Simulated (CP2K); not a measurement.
# AM1 run of C2H4NOSi (SMILES C[SiH]N=C=O)

Aim: the vertical ionisation energy of C2H4NOSi at AM1, from 2 runs. 

The calculation is run with CP2K 2026.2.

3 further runs of the same task are left out: 3 set aside as unsound or not needed.

### Step 1. The system as given

C2H4NOSi has 9 atoms, charge 0, and is taken as a doublet. As SMILES, `C[SiH]N=C=O`. Geometry: relaxed at PBE0-D4/def2-TZVP. This is one conformer, not always the lowest.

Bond lengths: C1–Si2 1.865 Å, Si2–N3 1.715 Å, N3–C4 1.195 Å, C4–O5 1.166 Å, C1–H6 1.094 Å, C1–H7 1.091 Å, C1–H8 1.092 Å, Si2–H9 1.490 Å. Some angles: C1–Si2–N3 109.4°, Si2–N3–C4 161.1°, N3–C4–O5 178.3°, C1–Si2–H9 111.9°, N3–Si2–H9 107.3°, Si2–C1–H6 110.2°, Si2–C1–H7 111.1°, Si2–C1–H8 110.1°, H6–C1–H7 108.5°, H6–C1–H8 108.5°.

### Step 2. A single-point energy at AM1

Input file molecule.xyz:

```xyz
9

C     -0.230800     0.936500     1.233300
Si    -0.019100     0.717300    -0.606900
N      0.147000    -0.951200    -0.966600
C     -0.027700    -2.022300    -1.465700
O     -0.174100    -3.081100    -1.930900
H      0.625000     0.510600     1.765400
H     -1.138100     0.442600     1.585600
H     -0.298200     1.998600     1.479400
H      1.204500     1.402700    -1.110500
```

Input file run.inp:

```
&GLOBAL
   PROJECT run
   RUN_TYPE ENERGY
   PRINT_LEVEL MEDIUM
&END GLOBAL
&FORCE_EVAL
   METHOD QUICKSTEP
   &DFT
      MULTIPLICITY 2
      SPIN_POLARIZED T
      &QS
         METHOD AM1
         EPS_DEFAULT 1.0E-10
         &SE
            &COULOMB
               CUTOFF [angstrom] 50
               RC_RANGE [angstrom] 0
            &END COULOMB
            &EXCHANGE
               CUTOFF [angstrom] 50
               RC_RANGE [angstrom] 0
            &END EXCHANGE
         &END SE
      &END QS
      &POISSON
         PERIODIC NONE
         POISSON_SOLVER ANALYTIC
      &END POISSON
      ! SCF settings
      &SCF
         SCF_GUESS ATOMIC
         EPS_SCF 1.0E-06
         MAX_SCF 100
         ADDED_MOS 8
         &DIAGONALIZATION
            ALGORITHM STANDARD
         &END DIAGONALIZATION
         &MIXING
            METHOD DIRECT_P_MIXING
            ALPHA 0.4
         &END MIXING
      &END SCF
      ! extra output
      &PRINT
         &MOMENTS
            PERIODIC F
            REFERENCE COM
            MAX_MOMENT 1
         &END MOMENTS
         &MO ON
            ENERGIES T
            OCCUPATION_NUMBERS T
            NDIGITS 6
            &EACH
               QS_SCF 0
            &END EACH
            ADD_LAST NUMERIC
         &END MO
         &HIRSHFELD OFF
         &END HIRSHFELD
      &END PRINT
   &END DFT
   ! structure
   &SUBSYS
      ! box in angstrom
      &CELL
         ABC 18.3 21.1 19.7
         PERIODIC NONE
      &END CELL
      &TOPOLOGY
         COORD_FILE_NAME molecule.xyz
         COORD_FILE_FORMAT XYZ
         &CENTER_COORDINATES
         &END CENTER_COORDINATES
      &END TOPOLOGY
   &END SUBSYS
&END FORCE_EVAL
```

Command:

```sh
$ OMP_NUM_THREADS=1 cp2k.psmp run.inp > run.out
```

Log:

```text
CP2K| version string:                                       CP2K version 2026.2
[...]
 GLOBAL| Method name                                                        CP2K
[...]
 GLOBAL| Run type                                                         ENERGY
[...]
                             - Atoms:                                          9
[...]
                             - Spherical basis functions:                     24
[...]
 Number of electrons:                                                         14
[...]
     1 P_Mix/Diag. 0.40E+00    0.0     0.41713757       -26.8509773690 -2.69E+01
[...]
    22 DIIS/Diag.  0.18E-06    0.0     0.00000043       -33.8937553651 -3.18E-12
  *** SCF run converged in    22 steps ***
  Core-core repulsion energy [eV]:                           1677.29328772934809
  Core Hamiltonian energy [eV]:                             -1477.57422064422644
  Two-electron integral energy [eV]:                        -2244.03010933115593
  Electronic energy [eV]:                                   -2599.58927530980463
  Total energy [eV]:                                         -922.29598758045643
  Atomic reference energy [eV]:                               920.76780964965508
  Heat of formation [kcal/mol]:                               -35.24062306100547
[...]
 SE_DIPOLE| Moment [Debye]          0.66288721      -2.35801957      -0.65277968
 SE_DIPOLE| Derivative [a.u.]       0.00000000       0.00000000       0.00000000
 ENERGY| Total FORCE_EVAL ( QS ) energy [hartree]            -33.893755365118594
[...]
```

Wall time 0.3 s (1 thread of Arm Neoverse V1, shared host).

### Step 3. The singlet cation

molecule.xyz is that of step 2.

Input file job.inp:

```
&GLOBAL
  PROJECT_NAME job
  RUN_TYPE ENERGY
  PRINT_LEVEL MEDIUM
&END GLOBAL
&FORCE_EVAL
  METHOD QUICKSTEP
  &DFT
    CHARGE 1
    &QS
      METHOD AM1
      EPS_DEFAULT 1.0E-10
      &SE
        &COULOMB
          CUTOFF [angstrom] 50
          RC_RANGE [angstrom] 0
        &END COULOMB
        &EXCHANGE
          CUTOFF [angstrom] 50
          RC_RANGE [angstrom] 0
        &END EXCHANGE
      &END SE
    &END QS
    &POISSON
      PERIODIC NONE
      POISSON_SOLVER ANALYTIC
    &END POISSON
    &SCF
      SCF_GUESS ATOMIC
      EPS_SCF 1.0E-06
      MAX_SCF 100
      ADDED_MOS 8
      &DIAGONALIZATION
        ALGORITHM STANDARD
      &END DIAGONALIZATION
      &MIXING
        METHOD DIRECT_P_MIXING
        ALPHA 0.4
      &END MIXING
    &END SCF
    &PRINT
      &MOMENTS
        PERIODIC F
        REFERENCE COM
        MAX_MOMENT 1
      &END MOMENTS
      &MO ON
        ENERGIES T
        OCCUPATION_NUMBERS T
        NDIGITS 6
        &EACH
          QS_SCF 0
        &END EACH
        ADD_LAST NUMERIC
      &END MO
      &HIRSHFELD OFF
      &END HIRSHFELD
    &END PRINT
  &END DFT
  &SUBSYS
    &CELL
      ABC 18.3 21.1 19.7
      PERIODIC NONE
    &END CELL
    &TOPOLOGY
      COORD_FILE_NAME molecule.xyz
      COORD_FILE_FORMAT XYZ
      &CENTER_COORDINATES
      &END CENTER_COORDINATES
    &END TOPOLOGY
  &END SUBSYS
&END FORCE_EVAL
```

Command:

```sh
$ OMP_NUM_THREADS=1 cp2k.psmp job.inp > job.out
```

Log:

```text
CP2K| version string:                                       CP2K version 2026.2
[...]
 GLOBAL| Method name                                                        CP2K
[...]
 GLOBAL| Run type                                                         ENERGY
[...]
                             - Atoms:                                          9
[...]
                             - Spherical basis functions:                     24
[...]
 Number of electrons:                                                         26
[...]
     1 P_Mix/Diag. 0.40E+00    0.0     0.79138393       -26.3945498059 -2.64E+01
[...]
    19 DIIS/Diag.  0.14E-06    0.0     0.00000044       -33.5918912854 -4.73E-12
  *** SCF run converged in    19 steps ***
  Core-core repulsion energy [eV]:                           1677.29328772934809
  Core Hamiltonian energy [eV]:                             -1446.72495432740402
  Two-electron integral energy [eV]:                        -2289.30036327336074
  Electronic energy [eV]:                                   -2591.37513596408462
  Total energy [eV]:                                         -914.08184823473641
  Atomic reference energy [eV]:                               920.76780964965508
  Heat of formation [kcal/mol]:                               154.18194522676868
[...]
 SE_DIPOLE| Moment [Debye]          1.54031327      -5.66160887      -0.12390813
 SE_DIPOLE| Derivative [a.u.]       0.00000000       0.00000000       0.00000000
 ENERGY| Total FORCE_EVAL ( QS ) energy [hartree]            -33.591891285400322
[...]
```

It took 0.28 s on 1 thread of Arm Neoverse V1, shared host.

### Step 4. Outcome

At AM1:

| quantity | value |
| --- | --- |
| doublet C2H4NOSi: total energy | -33.89376 Eh |
| doublet C2H4NOSi: dipole moment | 2.53 D |
| doublet C2H4NOSi: HOMO energy (highest over α and β) | -8.59 eV |
| doublet C2H4NOSi: LUMO energy (lowest over α and β) | -0.82 eV |
| doublet C2H4NOSi: heat of formation | -35.2 kcal/mol |
| singlet cation: total energy | -33.59189 Eh |
| singlet cation: HOMO energy | -16.02 eV |
| singlet cation: LUMO energy | -7.77 eV |
| singlet cation: HOMO–LUMO gap | 8.25 eV |
| singlet cation: heat of formation | 154.2 kcal/mol |
| vertical ionisation energy (to the singlet cation) | 8.214 eV |

**Reading.** Removing an electron at fixed nuclei costs 8.21 eV (793 kJ/mol). Only the singlet of the ionised species was computed; a triplet could lie lower.
